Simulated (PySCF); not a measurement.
# C4H5F3O: the cost of one run

Computed with PySCF 2.14.0 and routines of our own; the level stands in each step. Atoms count from 0.

## 1. The starting structure

13 atoms, charge 0, multiplicity 1; geometry from: GFN2-xTB.

## 2. Magnetic properties: GIAO B3LYP/pcSseg-1

The job: settings as JSON, then the geometry in Å.

```
{"job": {"kind": "mag", "xc": "B3LYP", "basis": "pcSseg-1", "isotopologues": 2}, "charge": 0, "multiplicity": 1}
C      2.226576    -0.450334     0.094605
O      0.814231    -0.464038     0.098558
C      0.200897     0.705062    -0.089450
C     -1.126933     0.828932    -0.132196
C     -2.036063    -0.343756     0.015385
F     -1.829795    -1.041664     1.146495
F     -1.924259    -1.232212    -0.991814
F     -3.325645     0.032448     0.037043
H      2.539360    -1.463286     0.338748
H      2.618813     0.243488     0.843821
H      2.613521    -0.177465    -0.891799
H      0.828098     1.584017    -0.204855
H     -1.603190     1.779296    -0.282269
```

Method: GIAO B3LYP/pcSseg-1 magnetisability, rotational g tensor and spin-rotation constants, non-relativistic, gas phase.

Run with:

```sh
$ OMP_NUM_THREADS=1 python excited_run.py task.json out
```

This one command runs all jobs of the session in turn.

**Question.** How long does this first job take on 1 thread of Arm Neoverse V1, shared host, and how much memory does it need?

About 24 s, with a peak of 0.76 GiB.
